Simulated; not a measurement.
# doublet CHClGaNO+ at 6 levels

Aim: a comparison of 6 runs (U-wB97M-V/6-31G*, UB3LYP/6-31G*, UBHLYP/6-31G*, UPBE0/6-31G*, UCCSD(T)/6-31G*) of doublet CHClGaNO+. 

The results are computed with an electronic-structure code.

153 further runs of the same task are left out: 153 set aside as unsound or not needed. Runs told in other sessions of the task aren't counted.

## Step 1: The molecule

CHClGaNO+: 6 atoms, total charge +1, spin state doublet. As SMILES of the parent species, `O=C=[N][GaH][Cl]`. Geometry: relaxed at PBE0-D4/def2-TZVP. This is one conformer, not always the lowest. That shape belongs to the parent species and isn't relaxed for this state.

Bond lengths: O1–C2 1.163 Å, C2–N3 1.203 Å, N3–Ga4 1.824 Å, Ga4–Cl5 2.132 Å, Ga4–H6 1.540 Å. Angles: O1–C2–N3 176.4°, C2–N3–Ga4 142.4°, N3–Ga4–Cl5 115.2°, N3–Ga4–H6 121.8°, Cl5–Ga4–H6 123.0°.

## Step 2: The energy at U-wB97M-V/6-31G(d) (spherical functions) (run 1)

input.yaml

```yaml
crystal:
  periodic: [false, false, false]
  atoms:
    - symbol: O
      position_ang: [-0.700200, -2.626600, -0.696700]
    - symbol: C
      position_ang: [-0.691800, -1.486000, -0.467600]
    - symbol: N
      position_ang: [-0.756800, -0.304700, -0.247900]
    - symbol: Ga
      position_ang: [0.248500, 1.124400, 0.275700]
    - symbol: Cl
      position_ang: [2.297400, 0.694600, 0.677800]
    - symbol: H
      position_ang: [-0.354900, 2.534400, 0.412700]
basis:
  gaussian:
    orbitals: 6-31G_st_-spherical.json
total_charge: 1
magnetization:
  spin_polarized: true
  initial_magnetization: 1
accuracy: high
output: {orbitals: {seedname: orbitals}}
hamiltonian:
  xc: {name: wB97M-V}
```

The basis set 6-31G* is read from a file made from the Basis Set Exchange's data (not shown).

On the command line:

```console
$ dft run input.yaml --threads 1 --pin off --max-ram 3480MiB --events-out events.jsonl --progress --plain --runs-dir runs
```

The log of the run:

```text
Warning: RAYON_NUM_THREADS=1 ignored (pool sized by the plan → 1); use --threads N
Functional definition: wB97M-V
  name "wB97M-V"
  parameter omega = 0.3/bohr
  parameter cx = 0.15
  parameter cx01 = 1.007
  parameter cx10 = 0.259
  parameter css00 = 0.443
  parameter css04 = -1.437
  parameter css10 = -4.535
  parameter css20 = -3.390
  parameter css43 = 4.278
  parameter cos00 = 1.000
  parameter cos10 = 1.358
  parameter cos20 = 2.924
  parameter cos21 = -8.812
  parameter cos60 = -1.390
  parameter cos61 = 9.142
  parameter b = 6.0
  parameter c = 0.01
  gx(w, u) = 1 - cx + cx01*u + cx10*w
  gss(w, u) = css00 + css04*u^4 + css10*w + css20*w^2 + css43*w^4*u^3
  gos(w, u) = cos00 + cos10*w + (cos20 + cos21*u)*w^2 + (cos60 + cos61*u)*w^6
  exchange = spin_sum(e_x_unif_sr(omega)*gx(b97_w, b97_u_x)) + cx*exact_x_sr(omega) + exact_x_lr(omega)
  correlation = spin_sum(e_c_pw_mod_same_spin*gss(b97_w, b97_u_same))
      + integral(e_c_pw_mod_opposite_spin*gos(b97_w_opposite, b97_u_opposite)) + vv10(b, c)
1935 factors; integrals over basis functions are off by at most 5.4e-9 eV
382 factors; integrals over basis functions are off by at most 1.6e-9 eV
mean field evaluation 1: about -69458.2663 eV, gradient 4.7e1 eV
mean field evaluation 2: about -69447.7654 eV, gradient 6.9e1 eV
mean field evaluation 4: about -69468.2300 eV, gradient 4.6e0 eV
mean field evaluation 8: about -69468.5350 eV, gradient 1.9e0 eV
mean field evaluation 16: about -69469.1427 eV, gradient 4.5e-1 eV
mean field evaluation 32: about -69469.1268 eV, gradient 1.6e-1 eV
mean field -69469.16308893 eV, -2552.9446556280 hartree, gradient 2.0e-8 eV, S^2 0.770770; 6 other end points of the search recorded, 0 dependent functions left out
reference -69469.16309446 eV, -2552.9446558314 hartree; 35, 34 occupied and 59, 60 virtual orbitals, 1935 factors
Total energy: -69469.16309446 eV, -2552.9446558314 hartree
```

Wall time 3.5 min (1 thread of Arm Neoverse V2, shared host); peak memory 1.2 GiB.

## Step 3: The energy at UB3LYP/6-31G(d) (spherical functions) (run 2)

in.yaml

```yaml
crystal:
  periodic: [false, false, false]
  atoms:
    - symbol: O
      position_ang: [-0.700200, -2.626600, -0.696700]
    - symbol: C
      position_ang: [-0.691800, -1.486000, -0.467600]
    - symbol: N
      position_ang: [-0.756800, -0.304700, -0.247900]
    - symbol: Ga
      position_ang: [0.248500, 1.124400, 0.275700]
    - symbol: Cl
      position_ang: [2.297400, 0.694600, 0.677800]
    - symbol: H
      position_ang: [-0.354900, 2.534400, 0.412700]
basis:
  gaussian:
    orbitals: 6-31G_st_-spherical.json
total_charge: 1
magnetization:
  spin_polarized: true
  initial_magnetization: 1
hamiltonian:
  xc: {name: B3LYP}
accuracy: high
output: {orbitals: {seedname: orbitals}}
```

The basis set 6-31G* is read from a file made from the Basis Set Exchange's data (not shown).

On the command line:

```console
$ dft run in.yaml --threads 1 --pin off --max-ram 3480MiB --events-out events.jsonl --progress --plain --runs-dir runs
```

The log of the run:

```text
Warning: RAYON_NUM_THREADS=1 ignored (pool sized by the plan → 1); use --threads N
Functional definition: B3LYP
  name "B3LYP"
  parameter a0 = 0.2
  parameter ax = 0.72
  parameter ac = 0.81
  exchange = (1 - a0 - ax)*slater_x + ax*b88_x + a0*exact_x
  correlation = (1 - ac)*vwn_rpa_c + ac*lyp_c
1935 factors; integrals over basis functions are off by at most 5.4e-9 eV
mean field evaluation 1: about -69461.7185 eV, gradient 5.5e1 eV
mean field evaluation 2: about -69356.9503 eV, gradient 1.2e2 eV
mean field evaluation 4: about -69471.3164 eV, gradient 2.6e1 eV
mean field evaluation 8: about -69474.8999 eV, gradient 6.4e0 eV
mean field evaluation 16: about -69475.4979 eV, gradient 4.0e-2 eV
mean field evaluation 32: about -69475.5421 eV, gradient 4.3e-1 eV
mean field evaluation 64: about -69475.4710 eV, gradient 4.2e0 eV
mean field -69475.60427890 eV, -2553.1813649937 hartree, gradient 2.0e-8 eV, S^2 0.762940; 8 other end points of the search recorded, 0 dependent functions left out
reference -69475.60431809 eV, -2553.1813664339 hartree; 35, 34 occupied and 59, 60 virtual orbitals, 1935 factors
Total energy: -69475.60431809 eV, -2553.1813664339 hartree
```

It took 44 s on 1 thread of Arm Neoverse V2, shared host; peak memory 0.53 GiB.

Runs 3 to 4 aren't shown in full; the table further down has their settings and results.

## Step 4: The energy at UB3LYP/6-31G(d) (Cartesian functions) (run 5)

in.yaml

```yaml
crystal:
  periodic: [false, false, false]
  atoms:
    - {symbol: O, position_ang: [-0.700200, -2.626600, -0.696700]}
    - {symbol: C, position_ang: [-0.691800, -1.486000, -0.467600]}
    - {symbol: N, position_ang: [-0.756800, -0.304700, -0.247900]}
    - {symbol: Ga, position_ang: [0.248500, 1.124400, 0.275700]}
    - {symbol: Cl, position_ang: [2.297400, 0.694600, 0.677800]}
    - {symbol: H, position_ang: [-0.354900, 2.534400, 0.412700]}
basis:
  gaussian: {orbitals: "6-31G*"}
total_charge: 1
magnetization: {spin_polarized: true, initial_magnetization: 1}
hamiltonian: {xc: {name: B3LYP}}
accuracy: high
output: {orbitals: {seedname: orbitals}}
```

On the command line:

```console
$ dft run in.yaml --threads 1 --pin off --max-ram 3480MiB --events-out events.jsonl --progress --plain --runs-dir runs
```

The log of the run:

```text
Warning: RAYON_NUM_THREADS=1 ignored (pool sized by the plan → 1); use --threads N
[... 7 set-up lines as earlier in the session ...]
1966 factors; integrals over basis functions are off by at most 8.4e-9 eV
mean field evaluation 1: about -69462.1119 eV, gradient 5.7e1 eV
mean field evaluation 2: about -69357.0508 eV, gradient 1.3e2 eV
mean field evaluation 4: about -69471.6876 eV, gradient 2.6e1 eV
mean field evaluation 8: about -69475.3028 eV, gradient 6.5e0 eV
mean field evaluation 16: about -69475.8239 eV, gradient 2.7e-2 eV
mean field evaluation 32: about -69475.9229 eV, gradient 2.8e-1 eV
mean field evaluation 64: about -69475.0706 eV, gradient 8.7e0 eV
mean field -69475.93011089 eV, -2553.1933390984 hartree, gradient 2.0e-8 eV, S^2 0.762893; 8 other end points of the search recorded, 0 dependent functions left out
reference -69475.93014995 eV, -2553.1933405336 hartree; 35, 34 occupied and 66, 67 virtual orbitals, 1966 factors
Total energy: -69475.93014995 eV, -2553.1933405336 hartree
```

It took 47 s on 1 thread of Arm Neoverse V2, shared host; peak memory 0.56 GiB.

## Step 5: The energy at UCCSD(T)/6-31G(d) (spherical functions) (run 6)

job.yaml

```yaml
crystal:
  periodic: [false, false, false]
  atoms:
    - {symbol: O, position_ang: [-0.700200, -2.626600, -0.696700]}
    - {symbol: C, position_ang: [-0.691800, -1.486000, -0.467600]}
    - {symbol: N, position_ang: [-0.756800, -0.304700, -0.247900]}
    - {symbol: Ga, position_ang: [0.248500, 1.124400, 0.275700]}
    - {symbol: Cl, position_ang: [2.297400, 0.694600, 0.677800]}
    - {symbol: H, position_ang: [-0.354900, 2.534400, 0.412700]}
basis:
  gaussian: {orbitals: 6-31G_st_-spherical.json}
scf: {omitted_lower_state_checks: [cluster_reference, increment]}
correlation: {method: ccsd_t, frozen_orbitals: {C: 1, Cl: 5, Ga: 9, H: 0, "N": 1, O: 1}}
magnetization: {spin_polarized: true, initial_magnetization: 1}
accuracy: high
total_charge: 1
```

The basis set 6-31G* is read from a file made from the Basis Set Exchange's data (not shown).

On the command line:

```console
$ dft run job.yaml --threads 1 --pin off --max-ram 3480MiB --events-out events.jsonl --progress --plain --runs-dir runs
```

The log of the run:

```text
Warning: RAYON_NUM_THREADS=1 ignored (pool sized by the plan → 1); use --threads N
[... 18 lines left out ...]
17 core orbitals not correlated: weight in the atoms' cores, before any rotation towards them, 1.000 or more for the frozen orbitals, at most 0.000 for the correlated occupied ones
[... 50 lines left out ...]
Total energy: -69409.28942964 eV, -2550.7443392332 hartree
Checks for a lower state left out: cluster_reference, increment
```

Wall time 3.7 min (1 thread of Arm Neoverse V2, shared host); peak memory 1 GiB.

## Step 6: Overview of the runs

| run | level | Cartesian functions | frozen core orbitals | energy (Eh) | HOMO energy (eV) | LUMO energy (eV) | ⟨S²⟩ | wall time |
| --- | --- | --- | --- | --- | --- | --- | --- | --- |
| 1 | U-wB97M-V/6-31G* (spherical functions) | no | – | -2552.944656 | -16.44 | -11.27 | 0.771 | 3.5 min |
| 2 | UB3LYP/6-31G* (spherical functions) | no | – | -2553.181366 | -14.45 | -13.13 | 0.763 | 44 s |
| 3 | UBHLYP/6-31G* (spherical functions) | no | – | -2552.997777 | -15.37 | -12.02 | 0.795 | 34 s |
| 4 | UPBE0/6-31G* (spherical functions) | no | – | -2552.530425 | -14.63 | -13.02 | 0.767 | 41 s |
| 5 | UB3LYP/6-31G* (Cartesian functions) | yes | – | -2553.193341 | -14.45 | -13.13 | 0.763 | 47 s |
| 6 | UCCSD(T)/6-31G* (spherical functions) | no | 17 | -2550.744339 | – | – | 0.918 | 3.7 min |

## Step 7: Results

| quantity | value |
| --- | --- |
| run 6: total energy | -2550.74434 Eh |
| run 6: correlation energy (17 core orbitals frozen) | -807.5 mEh |
| run 6: (T) correction | -26.32 mEh |
| run 6: ⟨S²⟩ of the reference determinant | 0.918 |
| run 6: T1 diagnostic | 0.032 |

**Reading.** Totals of different functionals can't be ranked against each other. Spin contamination of the reference: run 6 ⟨S²⟩ = 0.92. All runs together took 10 min, the longest 3.7 min.
